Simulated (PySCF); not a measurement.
**C2H8GeO (SMILES C[O][GeH2][CH3]) at 6 levels**

Wanted: a comparison of 6 runs (B3LYP/6-31G*, BHLYP/6-31G*, SVWN5/6-31G*, r2SCAN/6-31G*, wB97X/6-31G*, CCSD(T)/6-31G*) of C2H8GeO. The job is set up through a Python script.

Program for the calculation: PySCF 2.14.0.

2 further runs of the same task are left out: 2 set aside as unsound or not needed.

## 1. The structure to begin with

C2H8GeO has 12 atoms, charge 0, and is taken as a singlet. SMILES: `C[O][GeH2][CH3]`. Geometry: relaxed at PBE0-D4/def2-TZVP. This is one conformer, not always the lowest.

Bond lengths: C1–O2 1.404 Å, O2–Ge3 1.784 Å, Ge3–C4 1.936 Å, C1–H5 1.093 Å, C1–H6 1.099 Å, C1–H7 1.099 Å, Ge3–H8 1.546 Å, Ge3–H9 1.546 Å, C4–H10 1.090 Å, C4–H11 1.091 Å, C4–H12 1.090 Å. Some angles: C1–O2–Ge3 118.3°, O2–Ge3–C4 105.0°, O2–C1–H5 108.3°, O2–C1–H6 112.2°, O2–C1–H7 112.2°, O2–Ge3–H8 108.1°, O2–Ge3–H9 108.1°, C4–Ge3–H8 113.1°, C4–Ge3–H9 113.1°, Ge3–C4–H10 109.7°.

## 2. A single-point energy at B3LYP/6-31G(d) (spherical functions) (run 1)

The input, job.py:

```python
from pyscf import gto, dft

mol = gto.Mole()
mol.atom = '''
C      0.452022     4.036833     0.336749
O      1.240983     1.504600     0.295742
Ge    -1.081868    -0.885904    -0.209382
C      0.776299    -4.037778    -0.150422
H      2.108934     5.226605     0.661971
H     -0.912927     4.410054     1.856656
H     -0.412149     4.619247    -1.459624
H     -3.069860    -0.686349     1.922040
H     -2.376520    -0.365095    -2.775819
H      1.712470    -4.259821     1.671463
H     -0.494352    -5.634029    -0.447865
H      2.202287    -4.032676    -1.637448
'''
mol.spin = 0
mol.verbose = 3
mol.max_memory = 1860
mol.unit = 'bohr'
mol.basis = '6-31g*'
mol.build()

myscf = dft.RKS(mol)
myscf.xc = 'b3lyp'
myscf.conv_tol = 1e-10
myscf.grids.level = 5
myscf.kernel()
if not myscf.converged:
    myscf = myscf.newton().run(myscf.mo_coeff, myscf.mo_occ)

etot = myscf.e_tot
print(f'total energy: {etot:.8f} hartree')
```

Started as:

```
$ OMP_NUM_THREADS=1 python job.py
```

Output:

```text
converged SCF energy = -2233.0132884142
total energy: -2233.01328841 hartree
```

It took 32 s on 1 thread of Arm Neoverse V1, shared host; peak memory 0.47 GiB.

## 3. A single-point energy at BHLYP/6-31G(d) (spherical functions) (run 2)

The input, start.xyz:

```xyz
12

C      0.239200     2.136200     0.178200
O      0.656700     0.796200     0.156500
Ge    -0.572500    -0.468800    -0.110800
C      0.410800    -2.136700    -0.079600
H      1.116000     2.765800     0.350300
H     -0.483100     2.333700     0.982500
H     -0.218100     2.444400    -0.772400
H     -1.624500    -0.363200     1.017100
H     -1.257600    -0.193200    -1.468900
H      0.906200    -2.254200     0.884500
H     -0.261600    -2.981400    -0.237000
H      1.165400    -2.134000    -0.866500
```

The input, job.py:

```python
from pyscf import gto, dft

mol = gto.Mole()
mol.atom = 'start.xyz'
mol.max_memory = 1860
mol.verbose = 3
mol.basis = '6-31g*'
mol.build()

mf = dft.RKS(mol)
mf.xc = 'bhandhlyp'
mf.conv_tol = 1e-10
mf.grids.level = 5
mf.kernel()
if not mf.converged:
    mf = mf.newton().run(mf.mo_coeff, mf.mo_occ)

energy = mf.e_tot
print('Final energy', energy)
```

Started as:

```
$ OMP_NUM_THREADS=1 python job.py
```

Output:

```text
converged SCF energy = -2232.84883762348
Final energy -2232.8488376234823
```

Run time: 29 s. Hardware: 1 thread of Arm Neoverse V1, shared host; peak memory 0.47 GiB.

## 4. A single-point energy at SVWN5/6-31G(d) (spherical functions) (run 3)

The input, calc.py:

```python
from pyscf import gto, dft

mol = gto.M(
    atom='''
C      0.452022     4.036833     0.336749
O      1.240983     1.504600     0.295742
Ge    -1.081868    -0.885904    -0.209382
C      0.776299    -4.037778    -0.150422
H      2.108934     5.226605     0.661971
H     -0.912927     4.410054     1.856656
H     -0.412149     4.619247    -1.459624
H     -3.069860    -0.686349     1.922040
H     -2.376520    -0.365095    -2.775819
H      1.712470    -4.259821     1.671463
H     -0.494352    -5.634029    -0.447865
H      2.202287    -4.032676    -1.637448
''',
    basis='6-31g*',
    verbose=3,
    unit='bohr',
    max_memory=1860,
    spin=0,
)

calc0 = dft.RKS(mol)
calc0.xc = 'svwn'
calc0.grids.level = 5
calc0.conv_tol = 1e-10
calc0.kernel()
if not calc0.converged:
    calc0 = calc0.newton().run(calc0.mo_coeff, calc0.mo_occ)

e_final = calc0.e_tot
print('E(%s) = %.9f' % ('SVWN5', e_final))
```

Started as:

```
$ OMP_NUM_THREADS=1 python calc.py
```

Output:

```text
converged SCF energy = -2228.48397215918
E(SVWN5) = -2228.483972159
```

It took 20 s on 1 thread of Arm Neoverse V1, shared host; peak memory 0.31 GiB.

Runs 4 to 5 aren't shown in full; the table further down has their settings and results.

## 5. A single-point energy at CCSD(T)/6-31G(d) (spherical functions) (run 6)

The input, input.py:

```python
# C[O][GeH2][CH3]
from pyscf import gto, scf, cc

mol = gto.M(
    atom=[
    ('C', (0.239200, 2.136200, 0.178200)),
    ('O', (0.656700, 0.796200, 0.156500)),
    ('Ge', (-0.572500, -0.468800, -0.110800)),
    ('C', (0.410800, -2.136700, -0.079600)),
    ('H', (1.116000, 2.765800, 0.350300)),
    ('H', (-0.483100, 2.333700, 0.982500)),
    ('H', (-0.218100, 2.444400, -0.772400)),
    ('H', (-1.624500, -0.363200, 1.017100)),
    ('H', (-1.257600, -0.193200, -1.468900)),
    ('H', (0.906200, -2.254200, 0.884500)),
    ('H', (-0.261600, -2.981400, -0.237000)),
    ('H', (1.165400, -2.134000, -0.866500)),
],
    basis='6-31g*',
    verbose=4,
    spin=0,
    max_memory=1860,
)

calc0 = scf.RHF(mol)
calc0.conv_tol = 1e-10
calc0.kernel()
if not calc0.converged:
    calc0 = calc0.newton().run(calc0.mo_coeff, calc0.mo_occ)

mycc = cc.CCSD(calc0, frozen=12)
mycc.kernel()
e_t = mycc.ccsd_t()
e_final = mycc.e_tot + e_t
print('E = %.10f Eh' % e_final)
```

Started as:

```
$ OMP_NUM_THREADS=1 python input.py
```

Output:

```text
PySCF version 2.14.0

[... 68 lines left out ...]
converged SCF energy = -2230.32872449657
[... 12 lines left out ...]
Init t2, MP2 energy = -2231.01511019371  E_corr(MP2) -0.686385697135318
[... 11 lines left out ...]
CCSD converged
[... 2 lines left out ...]
E = -2231.0634485965 Eh
```

It took 58 s on 1 thread of Arm Neoverse V1, shared host; peak memory 0.48 GiB.

## 6. All runs side by side

```csv
run,level,integration grid,frozen core orbitals,energy (Eh),dipole moment (D) of the reference,HOMO energy (eV),LUMO energy (eV),wall time
1,B3LYP/6-31G* (spherical functions),5,–,-2233.013288,0.97,-7.01,0.74,32 s
2,BHLYP/6-31G* (spherical functions),5,–,-2232.848838,1.09,-8.85,1.77,29 s
3,SVWN5/6-31G* (spherical functions),5,–,-2228.483972,0.91,-5.72,-0.12,20 s
4,r2SCAN/6-31G* (spherical functions),5,–,-2232.852284,0.94,-6.05,0.53,59 s
5,wB97X/6-31G* (spherical functions),5,–,-2232.970447,1.04,-9.73,3.00,49 s
6,CCSD(T)/6-31G* (spherical functions),–,12,-2231.063449,1.20,-11.35,3.92,58 s
```

## 7. Summary of results

| quantity | value |
| --- | --- |
| run 6: total energy | -2231.06345 Eh |
| run 6: dipole moment (Hartree–Fock density) | 1.20 D |
| run 6: HOMO energy (Hartree–Fock orbitals) | -11.35 eV |
| run 6: LUMO energy (Hartree–Fock orbitals) | 3.92 eV |
| run 6: HOMO–LUMO gap (Hartree–Fock orbitals) | 15.27 eV |
| run 6: correlation energy (12 core orbitals frozen) | -734.7 mEh |
| run 6: (T) correction | -16.50 mEh |
| run 6: T1 diagnostic | 0.011 |

Over runs 1, 2, 3, 4, 5 the dipole moment (its size) runs from 0.91 D (SVWN5/6-31G*) to 1.09 D (BHLYP/6-31G*). Over runs 1, 2, 3, 4, 5 the HOMO–LUMO gap runs from 5.60 eV (SVWN5/6-31G*) to 12.73 eV (wB97X/6-31G*). Totals of different functionals can't be ranked against each other. All runs together took 4.1 min, the longest 59 s.
